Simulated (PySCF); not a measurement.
# CH7B2O2P: core binding energies at several levels of theory

How much do the core binding energies of CH7B2O2P (`BOB(P)OC`) depend on the level of theory, and what does each level cost?

Programs: PySCF 2.14.0, with density-fitted response routines of our own. Each step states its level of theory. These are calculated values for one molecule in the gas phase, unless marked as measured. Atoms count from 0, in the outputs and in this text.

### Step 1. Starting geometry

13 atoms, charge 0, multiplicity 1; geometry from: GFN2-xTB. The atoms were then displaced at random by about 0.01 Å, so the start is not that level's minimum.

Bonds of the start (Å): B0–O1 1.31, O1–B2 1.31, B2–P3 1.91, B2–O4 1.37, O4–C5 1.40, B0–H6 1.17, B0–H7 1.18, P3–H8 1.42, P3–H9 1.36, C5–H10 1.10, C5–H11 1.09, C5–H12 1.08.

### Step 2. Geometry optimisation at PBE0-D3(BJ)/def2-SVP

Job settings and geometry (Å):

```
{"job": {"xc": "PBE0", "basis": "def2-SVP", "d3": "d3bj", "grid": 1, "shake": 0.01, "kind": "geom"}, "charge": 0, "multiplicity": 1}
B     -1.386470    -1.769230    -0.331410
O     -0.885590    -0.563010    -0.196990
B     -0.327720     0.612800    -0.028950
P     -1.307290     2.246100     0.139920
O      1.025700     0.811940    -0.023750
C      1.991840    -0.188560    -0.209610
H     -1.617670    -2.396060     0.625000
H     -1.634320    -2.138550    -1.423720
H     -2.140440     1.816830     1.208320
H     -0.445280     2.875380     0.989430
H      2.504060    -0.376600     0.746890
H      1.545150    -1.122380    -0.547310
H      2.683850     0.174470    -0.958130
```

On the command line:

```sh
$ OMP_NUM_THREADS=1 python probes_run.py task.json out
```

The driver reads the jobs from task.json and runs them one after another.

Standard output:

```text
step   0  E = -583.23105870  max force = 0.030952
step   1  E = -583.23803811  max force = 0.007785
step   2  E = -583.23839037  max force = 0.003372
step   3  E = -583.23844898  max force = 0.002380
step   4  E = -583.23849621  max force = 0.001922
step   5  E = -583.23854443  max force = 0.002834
step   6  E = -583.23857867  max force = 0.002972
step   7  E = -583.23859954  max force = 0.001324
step   8  E = -583.23860860  max force = 0.000579
step   9  E = -583.23860910  max force = 0.001445
step  10  E = -583.23861266  max force = 0.001192
step  11  E = -583.23861941  max force = 0.000496
step  12  E = -583.23862369  max force = 0.000566
step  13  E = -583.23862891  max force = 0.000861
step  14  E = -583.23863572  max force = 0.000732
step  15  E = -583.23864325  max force = 0.000523
step  16  E = -583.23865111  max force = 0.000587
step  17  E = -583.23865935  max force = 0.001011
step  18  E = -583.23866848  max force = 0.001191
step  19  E = -583.23867919  max force = 0.000805
step  20  E = -583.23869165  max force = 0.000838
step  21  E = -583.23871212  max force = 0.000809
step  22  E = -583.23873954  max force = 0.000754
step  23  E = -583.23877150  max force = 0.000756
step  24  E = -583.23880787  max force = 0.000424
step  25  E = -583.23885489  max force = 0.000921
step  26  E = -583.23893148  max force = 0.000318
step  27  E = -583.23894229  max force = 0.000565
step  28  E = -583.23898849  max force = 0.001436
step  29  E = -583.23903796  max force = 0.001861
step  30  E = -583.23916623  max force = 0.004352
step  31  E = -583.23912485  max force = 0.005776
step  32  E = -583.23949880  max force = 0.003916
step  33  E = -583.23971339  max force = 0.002716
step  34  E = -583.23989681  max force = 0.003928
step  35  E = -583.24001513  max force = 0.001528
step  36  E = -583.24008980  max force = 0.001364
step  37  E = -583.24016973  max force = 0.002116
step  38  E = -583.24023647  max force = 0.001724
step  39  E = -583.24046876  max force = 0.002082
step  40  E = -583.24068318  max force = 0.002496
step  41  E = -583.24083607  max force = 0.001833
step  42  E = -583.24086948  max force = 0.000881
step  43  E = -583.24084423  max force = 0.000600
step  44  E = -583.24087112  max force = 0.000233
optimisation converged
```

Run time: 4.4 min. Hardware: 1 thread of Arm Neoverse V1, shared host; peak memory 0.51 GiB.

The steps of the relaxation: (not every step is listed)

```tsv
step	energy from step 0 (eV)	largest force component (eV/Å)
0	0.0000	1.5916
1	-0.1899	0.4003
2	-0.1995	0.1734
3	-0.2011	0.1224
4	-0.2024	0.0988
5	-0.2037	0.1457
6	-0.2046	0.1528
7	-0.2052	0.0681
8	-0.2054	0.0298
11	-0.2057	0.0255
14	-0.2062	0.0376
17	-0.2068	0.0520
20	-0.2077	0.0431
23	-0.2099	0.0389
26	-0.2142	0.0164
29	-0.2171	0.0957
32	-0.2297	0.2014
35	-0.2437	0.0786
38	-0.2497	0.0887
39	-0.2561	0.1071
40	-0.2619	0.1283
41	-0.2661	0.0943
42	-0.2670	0.0453
43	-0.2663	0.0309
44	-0.2670	0.0120
```

Close pairs (by a distance rule), those that changed most:

```tsv
bond	before (Å)	after (Å)	change (Å)
O1–B2	1.312	1.384	+0.072
P3–H9	1.364	1.424	+0.060
B0–H6	1.167	1.209	+0.043
B0–O1	1.313	1.352	+0.039
B0–H7	1.179	1.213	+0.034
B2–P3	1.912	1.938	+0.026
B2–O4	1.368	1.344	-0.024
C5–H12	1.082	1.100	+0.018
```

The end geometry stands in the next job.

```tsv
at the end point	value
point group (found at 0.08 Å tolerance)	C1
rotational constants (GHz, main isotopes)	3.365, 2.234, 1.371
dipole moment (D)	1.96
```

### Step 3. Core-electron binding energies: SCAN, X2C

Job settings and geometry (Å):

```
{"job": {"kind": "xps"}, "charge": 0, "multiplicity": 1}
B     -1.832197    -1.894923    -0.746802
O     -0.693711    -1.267527    -0.374036
B     -0.423583     0.086608    -0.273533
P     -1.802424     1.445567    -0.360597
O      0.855442     0.492848    -0.199352
C      1.963305    -0.379324    -0.213794
H     -1.852914    -3.102635    -0.689727
H     -2.788621    -1.254656    -1.129809
H     -2.652190     0.889271     0.639167
H     -1.143806     2.359021     0.510983
H      2.465682    -0.340146     0.764894
H      1.666817    -1.417241    -0.423283
H      2.672690    -0.037645    -0.981526
```

Level: delta-SCF UKS SCAN, pcX-2 on the ionised atom, pcseg-1 elsewhere, spin-free X2C.

Standard output:

```text
ground state, core basis on atom 0 (B), 154 functions
  cycle   1  E = -584.54453928  |g| = 7.52e-01
  cycle   2  E = -584.24726121  |g| = 1.44e+00
  cycle   3  E = -584.64849902  |g| = 1.41e-01
  cycle   4  E = -584.65342353  |g| = 4.35e-02
  cycle   5  E = -584.65395840  |g| = 1.62e-02
  cycle   6  E = -584.65401542  |g| = 6.96e-03
  cycle   7  E = -584.65402298  |g| = 2.67e-03
  cycle   8  E = -584.65402415  |g| = 7.17e-04
  cycle   9  E = -584.65402489  |g| = 1.45e-04
  E(ground) = -584.68886751 Eh
hole in B 1s of atom 0
  cycle   1  E = -577.00971570  |g| = 1.15e+00
  cycle   2  E = -575.28007414  |g| = 1.85e+00
  cycle   3  E = -577.21238804  |g| = 5.47e-01
  cycle   4  E = -577.37326240  |g| = 3.11e-01
  cycle   5  E = -577.32072186  |g| = 3.34e-01
  cycle   6  E = -577.39693890  |g| = 1.42e-01
  cycle   7  E = -577.40180919  |g| = 1.30e-01
  cycle   8  E = -577.40083169  |g| = 1.24e-01
  cycle   9  E = -577.41522813  |g| = 4.04e-02
  cycle  10  E = -577.41622675  |g| = 2.56e-02
  cycle  11  E = -577.41663985  |g| = 1.39e-02
  cycle  12  E = -577.41653569  |g| = 1.83e-02
  cycle  13  E = -577.41688011  |g| = 2.05e-03
  cycle  14  E = -577.41688269  |g| = 8.76e-04
  cycle  15  E = -577.41688450  |g| = 4.85e-04
  E(ion) = -577.45154326 Eh   <S^2> = 1.0975   hole on atom = 1.000   binding energy = 196.938 eV
ground state, core basis on atom 1 (O), 154 functions
  cycle   1  E = -584.68910908  |g| = 1.08e-01
  cycle   2  E = -584.68710566  |g| = 1.21e-01
  cycle   3  E = -584.68923757  |g| = 5.23e-02
  cycle   4  E = -584.68971344  |g| = 6.91e-03
  cycle   5  E = -584.68972126  |g| = 1.04e-03
  cycle   6  E = -584.68972309  |g| = 1.93e-04
  E(ground) = -584.72028465 Eh
hole in O 1s of atom 1
  cycle   1  E = -564.05652952  |g| = 2.23e+00
  cycle   2  E = -563.27391955  |g| = 2.32e+00
  cycle   3  E = -564.72718357  |g| = 5.68e-01
  cycle   4  E = -564.77779031  |g| = 4.83e-01
  cycle   5  E = -564.87402296  |g| = 1.27e-01
  cycle   6  E = -564.88034952  |g| = 4.94e-02
  cycle   7  E = -564.88185583  |g| = 9.29e-03
  cycle   8  E = -564.88190317  |g| = 3.11e-03
  cycle   9  E = -564.88190897  |g| = 9.66e-04
  cycle  10  E = -564.88190985  |g| = 3.45e-04
  E(ion) = -564.91249675 Eh   <S^2> = 0.7615   hole on atom = 1.000   binding energy = 538.997 eV
ground state, core basis on atom 2 (B), 154 functions
  cycle   1  E = -584.65595733  |g| = 1.11e-01
  cycle   2  E = -584.65133922  |g| = 1.88e-01
  cycle   3  E = -584.65783512  |g| = 1.78e-02
  cycle   4  E = -584.65786278  |g| = 1.34e-02
  cycle   5  E = -584.65790752  |g| = 2.23e-03
  cycle   6  E = -584.65790743  |g| = 6.88e-04
  cycle   7  E = -584.65790720  |g| = 9.59e-05
  E(ground) = -584.69210068 Eh
hole in B 1s of atom 2
  cycle   1  E = -576.98899627  |g| = 1.18e+00
  cycle   2  E = -575.32660299  |g| = 1.98e+00
  cycle   3  E = -577.25931349  |g| = 4.63e-01
  cycle   4  E = -577.31639904  |g| = 3.99e-01
  cycle   5  E = -577.39604752  |g| = 1.30e-01
  cycle   6  E = -577.40166310  |g| = 5.26e-02
  cycle   7  E = -577.40269437  |g| = 2.71e-02
  cycle   8  E = -577.40298627  |g| = 6.17e-03
  cycle   9  E = -577.40301684  |g| = 2.92e-03
  cycle  10  E = -577.40302605  |g| = 1.26e-03
  cycle  11  E = -577.40302892  |g| = 6.07e-04
  cycle  12  E = -577.40302900  |g| = 2.47e-04
  E(ion) = -577.43746997 Eh   <S^2> = 0.7886   hole on atom = 1.000   binding energy = 197.409 eV
ground state, core basis on atom 3 (P), 165 functions
  cycle   1  E = -584.77285763  |g| = 3.39e-01
  cycle   2  E = -584.77283904  |g| = 2.89e-02
  cycle   3  E = -584.77268627  |g| = 3.73e-02
  cycle   4  E = -584.77311773  |g| = 5.23e-03
  cycle   5  E = -584.77312040  |g| = 3.68e-03
  cycle   6  E = -584.77312319  |g| = 3.23e-04
  E(ground) = -584.77618100 Eh
hole in P 1s of atom 3
  cycle   1  E = -504.62726079  |g| = 4.72e+00
  cycle   2  E = -504.24357466  |g| = 2.38e+00
  cycle   3  E = -503.24510634  |g| = 1.61e+00
  cycle   4  E = -505.57904257  |g| = 5.43e-01
  cycle   5  E = -505.70919245  |g| = 3.74e-01
  cycle   6  E = -505.75788715  |g| = 1.87e-01
  cycle   7  E = -505.77009045  |g| = 5.37e-02
  cycle   8  E = -505.77119315  |g| = 1.63e-02
  cycle   9  E = -505.77129669  |g| = 5.86e-03
  cycle  10  E = -505.77131029  |g| = 1.60e-03
  cycle  11  E = -505.77131091  |g| = 3.50e-04
  E(ion) = -505.77425501 Eh   <S^2> = 0.7518   hole on atom = 1.000   binding energy = 2149.752 eV
hole in P 2p of atom 3
  cycle   1  E = -579.36400277  |g| = 1.38e+00
  cycle   2  E = -579.14023568  |g| = 1.25e+00
  cycle   3  E = -579.66876925  |g| = 3.97e-01
  cycle   4  E = -579.73552088  |g| = 1.93e-01
  cycle   5  E = -579.74739039  |g| = 6.48e-02
  cycle   6  E = -579.74938880  |g| = 1.78e-02
  cycle   7  E = -579.74947955  |g| = 1.23e-02
  cycle   8  E = -579.74953092  |g| = 4.42e-03
  cycle   9  E = -579.74954038  |g| = 8.71e-04
  cycle  10  E = -579.74954106  |g| = 4.81e-04
  E(ion) = -579.76214090 Eh   <S^2> = 0.7531   hole on atom = 1.002   binding energy = 136.439 eV
  2p3/2 = 136.211 eV   2p1/2 = 137.103 eV
ground state, core basis on atom 4 (O), 154 functions
  cycle   1  E = -584.68921149  |g| = 1.06e-01
  cycle   2  E = -584.68800296  |g| = 9.86e-02
  cycle   3  E = -584.68940115  |g| = 5.77e-02
  cycle   4  E = -584.68992722  |g| = 1.44e-02
  cycle   5  E = -584.68998940  |g| = 1.80e-03
  cycle   6  E = -584.68999314  |g| = 5.85e-04
  cycle   7  E = -584.68999275  |g| = 1.25e-04
  E(ground) = -584.72054481 Eh
hole in O 1s of atom 4
  cycle   1  E = -564.05994340  |g| = 2.23e+00
  cycle   2  E = -562.89193470  |g| = 2.48e+00
  cycle   3  E = -564.70257027  |g| = 5.90e-01
  cycle   4  E = -564.80555051  |g| = 3.61e-01
  cycle   5  E = -564.88195469  |g| = 1.02e-01
  cycle   6  E = -564.88732546  |g| = 3.09e-02
  cycle   7  E = -564.88781151  |g| = 6.19e-03
  cycle   8  E = -564.88782612  |g| = 2.13e-03
  cycle   9  E = -564.88782816  |g| = 1.47e-03
  cycle  10  E = -564.88782957  |g| = 5.75e-04
  cycle  11  E = -564.88782884  |g| = 1.41e-04
  E(ion) = -564.91845701 Eh   <S^2> = 0.7615   hole on atom = 1.000   binding energy = 538.842 eV
ground state, core basis on atom 5 (C), 154 functions
  cycle   1  E = -584.65983549  |g| = 9.62e-02
  cycle   2  E = -584.65638487  |g| = 1.56e-01
  cycle   3  E = -584.66088871  |g| = 2.05e-02
  cycle   4  E = -584.66095513  |g| = 9.63e-03
  cycle   5  E = -584.66097044  |g| = 1.38e-03
  cycle   6  E = -584.66097442  |g| = 3.55e-04
  E(ground) = -584.69385468 Eh
hole in C 1s of atom 5
  cycle   1  E = -573.35844477  |g| = 1.50e+00
  cycle   2  E = -570.88482059  |g| = 2.40e+00
  cycle   3  E = -573.47547790  |g| = 9.52e-01
  cycle   4  E = -573.83127136  |g| = 4.56e-01
  cycle   5  E = -573.90303885  |g| = 1.38e-01
  cycle   6  E = -573.90905719  |g| = 6.17e-02
  cycle   7  E = -573.91085706  |g| = 2.17e-02
  cycle   8  E = -573.91102870  |g| = 7.53e-03
  cycle   9  E = -573.91106607  |g| = 2.47e-03
  cycle  10  E = -573.91107267  |g| = 1.37e-03
  cycle  11  E = -573.91107437  |g| = 7.59e-04
  cycle  12  E = -573.91107506  |g| = 2.87e-04
  E(ion) = -573.94360249 Eh   <S^2> = 0.7739   hole on atom = 1.000   binding energy = 292.529 eV
```

Wall time 56 s (1 thread of Arm Neoverse V1, shared host); peak memory 0.68 GiB.

The holes in one table. −ε is the ground-state orbital energy:

```tsv
hole	stands for	environment	ΔSCF (eV; 2p as the shell's mean)	−ε (eV)	⟨S²⟩
B1s on B0	B0	boron bonded to O, 2 H	196.94 (doubtful)	181.1	1.097
O1s on O1	O1	oxygen bonded to 2 B	539.00	517.4	0.761
B1s on B2	B2	boron bonded to 2 O, P	197.41	181.7	0.789
P1s on P3	P3	phosphorus bonded to B, 2 H	2149.75	2092.4	0.752
P2p on P3	P3	phosphorus bonded to B, 2 H	136.51	125.4	0.753
O1s on O4	O4	oxygen bonded to C, B	538.84	517.4	0.761
C1s on C5	C5	methyl carbon bonded to O	292.53	275.2	0.774
```

Doubtful: the ion did not converge, its hole moved, or its ⟨S²⟩ is well above 0.75.

With the spin-orbit splitting: P3 2p3/2 136.21, 2p1/2 137.10 eV. The table gives each 2p level as the mean over the whole 2p shell (two parts 2p3/2, one part 2p1/2), which differs a little from the single hole in the log.

### Step 4. Core-electron binding energies: B3LYP, X2C

The job, as its differences from that of step 3:

```diff
@@ -1,2 +1,2 @@
-{"job": {"kind": "xps"}, "charge": 0, "multiplicity": 1}
+{"job": {"kind": "xps", "xc": "B3LYP"}, "charge": 0, "multiplicity": 1}
 B     -1.832197    -1.894923    -0.746802
```

Level: delta-SCF UKS B3LYP, pcX-2 on the ionised atom, pcseg-1 elsewhere, spin-free X2C.

Standard output:

```text
ground state, core basis on atom 0 (B), 154 functions
  cycle   1  E = -584.67924149  |g| = 7.67e-01
  cycle   2  E = -584.45234710  |g| = 1.33e+00
  cycle   3  E = -584.78763661  |g| = 7.93e-02
  cycle   4  E = -584.78908834  |g| = 2.89e-02
  cycle   5  E = -584.78933929  |g| = 6.55e-03
  cycle   6  E = -584.78935213  |g| = 1.57e-03
  cycle   7  E = -584.78935192  |g| = 4.06e-04
  E(ground) = -584.78932704 Eh
hole in B 1s of atom 0
  cycle   1  E = -577.12941749  |g| = 1.15e+00
  cycle   2  E = -575.55668576  |g| = 1.76e+00
  cycle   3  E = -577.35094113  |g| = 5.15e-01
  cycle   4  E = -577.50574935  |g| = 2.35e-01
  cycle   5  E = -577.51932566  |g| = 1.89e-01
  cycle   6  E = -577.53331193  |g| = 3.24e-02
  cycle   7  E = -577.53378283  |g| = 2.85e-02
  cycle   8  E = -577.53432310  |g| = 1.65e-02
  cycle   9  E = -577.53462933  |g| = 1.17e-02
  cycle  10  E = -577.53483000  |g| = 4.79e-03
  cycle  11  E = -577.53486224  |g| = 1.29e-03
  cycle  12  E = -577.53486491  |g| = 9.20e-04
  cycle  13  E = -577.53486512  |g| = 5.40e-04
  cycle  14  E = -577.53486552  |g| = 1.26e-04
  E(ion) = -577.53481007 Eh   <S^2> = 0.9594   hole on atom = 1.000   binding energy = 197.405 eV
ground state, core basis on atom 1 (O), 154 functions
  cycle   1  E = -584.82069011  |g| = 6.95e-02
  cycle   2  E = -584.82037252  |g| = 5.33e-02
  cycle   3  E = -584.82064068  |g| = 3.67e-02
  cycle   4  E = -584.82086630  |g| = 3.18e-03
  cycle   5  E = -584.82087025  |g| = 9.07e-04
  cycle   6  E = -584.82086909  |g| = 1.12e-04
  E(ground) = -584.82086241 Eh
hole in O 1s of atom 1
  cycle   1  E = -564.20120383  |g| = 2.24e+00
  cycle   2  E = -563.79033363  |g| = 2.19e+00
  cycle   3  E = -564.96341038  |g| = 3.94e-01
  cycle   4  E = -564.98203329  |g| = 3.15e-01
  cycle   5  E = -565.02136937  |g| = 5.47e-02
  cycle   6  E = -565.02248063  |g| = 1.85e-02
  cycle   7  E = -565.02269211  |g| = 2.30e-03
  cycle   8  E = -565.02269577  |g| = 8.56e-04
  cycle   9  E = -565.02269588  |g| = 2.48e-04
  E(ion) = -565.02267992 Eh   <S^2> = 0.7565   hole on atom = 1.000   binding energy = 538.736 eV
ground state, core basis on atom 2 (B), 154 functions
  cycle   1  E = -584.79155649  |g| = 6.59e-02
  cycle   2  E = -584.79049970  |g| = 9.66e-02
  cycle   3  E = -584.79214865  |g| = 1.05e-02
  cycle   4  E = -584.79216264  |g| = 6.32e-03
  cycle   5  E = -584.79217177  |g| = 9.89e-04
  cycle   6  E = -584.79217259  |g| = 2.08e-04
  E(ground) = -584.79220234 Eh
hole in B 1s of atom 2
  cycle   1  E = -577.10579545  |g| = 1.18e+00
  cycle   2  E = -575.78865320  |g| = 1.84e+00
  cycle   3  E = -577.41825056  |g| = 4.03e-01
  cycle   4  E = -577.49497893  |g| = 2.44e-01
  cycle   5  E = -577.52104264  |g| = 1.12e-01
  cycle   6  E = -577.52542259  |g| = 2.82e-02
  cycle   7  E = -577.52572855  |g| = 1.37e-02
  cycle   8  E = -577.52580348  |g| = 2.68e-03
  cycle   9  E = -577.52581023  |g| = 1.00e-03
  cycle  10  E = -577.52581218  |g| = 4.44e-04
  E(ion) = -577.52585560 Eh   <S^2> = 0.7645   hole on atom = 1.000   binding energy = 197.727 eV
ground state, core basis on atom 3 (P), 165 functions
  cycle   1  E = -584.88719375  |g| = 1.93e-01
  cycle   2  E = -584.88728606  |g| = 3.73e-02
  cycle   3  E = -584.88728181  |g| = 2.85e-02
  cycle   4  E = -584.88740548  |g| = 1.03e-02
  cycle   5  E = -584.88742458  |g| = 1.32e-03
  cycle   6  E = -584.88742553  |g| = 2.10e-04
  E(ground) = -584.88728208 Eh
hole in P 1s of atom 3
  cycle   1  E = -504.81230758  |g| = 4.76e+00
  cycle   2  E = -505.18374150  |g| = 2.06e+00
  cycle   3  E = -505.72015392  |g| = 6.88e-01
  cycle   4  E = -505.90352206  |g| = 3.24e-01
  cycle   5  E = -505.94343285  |g| = 1.18e-01
  cycle   6  E = -505.94892847  |g| = 1.23e-02
  cycle   7  E = -505.94900114  |g| = 5.24e-03
  cycle   8  E = -505.94901263  |g| = 1.67e-03
  cycle   9  E = -505.94901417  |g| = 5.06e-04
  cycle  10  E = -505.94901423  |g| = 2.16e-04
  E(ion) = -505.94876636 Eh   <S^2> = 0.7517   hole on atom = 1.000   binding energy = 2148.026 eV
hole in P 2p of atom 3
  cycle   1  E = -579.50338895  |g| = 1.37e+00
  cycle   2  E = -579.52383727  |g| = 1.07e+00
  cycle   3  E = -579.85609340  |g| = 2.20e-01
  cycle   4  E = -579.87309924  |g| = 1.30e-01
  cycle   5  E = -579.87897250  |g| = 3.05e-02
  cycle   6  E = -579.87943016  |g| = 5.00e-03
  cycle   7  E = -579.87943997  |g| = 2.05e-03
  cycle   8  E = -579.87944106  |g| = 7.87e-04
  cycle   9  E = -579.87944167  |g| = 1.96e-04
  E(ion) = -579.87917218 Eh   <S^2> = 0.7522   hole on atom = 1.002   binding energy = 136.278 eV
  2p3/2 = 136.048 eV   2p1/2 = 136.934 eV
ground state, core basis on atom 4 (O), 154 functions
  cycle   1  E = -584.82089906  |g| = 6.81e-02
  cycle   2  E = -584.82069542  |g| = 4.54e-02
  cycle   3  E = -584.82083593  |g| = 3.65e-02
  cycle   4  E = -584.82105537  |g| = 3.84e-03
  cycle   5  E = -584.82105970  |g| = 8.23e-04
  cycle   6  E = -584.82105957  |g| = 2.16e-04
  E(ground) = -584.82103975 Eh
hole in O 1s of atom 4
  cycle   1  E = -564.20461645  |g| = 2.24e+00
  cycle   2  E = -563.73410115  |g| = 2.22e+00
  cycle   3  E = -564.97293701  |g| = 3.69e-01
  cycle   4  E = -565.00600772  |g| = 1.99e-01
  cycle   5  E = -565.02759498  |g| = 4.20e-02
  cycle   6  E = -565.02809423  |g| = 1.65e-02
  cycle   7  E = -565.02822850  |g| = 2.98e-03
  cycle   8  E = -565.02823311  |g| = 8.84e-04
  cycle   9  E = -565.02823397  |g| = 2.24e-04
  E(ion) = -565.02823748 Eh   <S^2> = 0.7567   hole on atom = 1.000   binding energy = 538.590 eV
ground state, core basis on atom 5 (C), 154 functions
  cycle   1  E = -584.79319202  |g| = 6.54e-02
  cycle   2  E = -584.79227841  |g| = 8.81e-02
  cycle   3  E = -584.79362029  |g| = 1.48e-02
  cycle   4  E = -584.79365656  |g| = 6.15e-03
  cycle   5  E = -584.79366282  |g| = 8.56e-04
  cycle   6  E = -584.79366241  |g| = 1.77e-04
  E(ground) = -584.79382269 Eh
hole in C 1s of atom 5
  cycle   1  E = -573.49392855  |g| = 1.50e+00
  cycle   2  E = -571.26691313  |g| = 2.36e+00
  cycle   3  E = -573.72749712  |g| = 8.10e-01
  cycle   4  E = -573.98276964  |g| = 3.93e-01
  cycle   5  E = -574.03588978  |g| = 1.04e-01
  cycle   6  E = -574.03977408  |g| = 3.77e-02
  cycle   7  E = -574.04040795  |g| = 1.30e-02
  cycle   8  E = -574.04046894  |g| = 3.03e-03
  cycle   9  E = -574.04047597  |g| = 8.68e-04
  cycle  10  E = -574.04047747  |g| = 3.70e-04
  E(ion) = -574.04071112 Eh   <S^2> = 0.7615   hole on atom = 1.000   binding energy = 292.607 eV
```

It took 65 s on 1 thread of Arm Neoverse V1, shared host; peak memory 0.62 GiB.

The holes in one table. −ε is the ground-state orbital energy:

```tsv
hole	stands for	environment	ΔSCF (eV; 2p as the shell's mean)	−ε (eV)	⟨S²⟩
B1s on B0	B0	boron bonded to O, 2 H	197.41 (doubtful)	184.7	0.959
O1s on O1	O1	oxygen bonded to 2 B	538.74	521.7	0.757
B1s on B2	B2	boron bonded to 2 O, P	197.73	185.4	0.765
P1s on P3	P3	phosphorus bonded to B, 2 H	2148.03	2101.8	0.752
P2p on P3	P3	phosphorus bonded to B, 2 H	136.34	127.6	0.752
O1s on O4	O4	oxygen bonded to C, B	538.59	521.6	0.757
C1s on C5	C5	methyl carbon bonded to O	292.61	278.6	0.761
```

Doubtful: the ion did not converge, its hole moved, or its ⟨S²⟩ is well above 0.75.

With the spin-orbit splitting: P3 2p3/2 136.05, 2p1/2 136.93 eV. The table gives each 2p level as the mean over the whole 2p shell (two parts 2p3/2, one part 2p1/2), which differs a little from the single hole in the log.

(Part 1 of 4 ends here.)
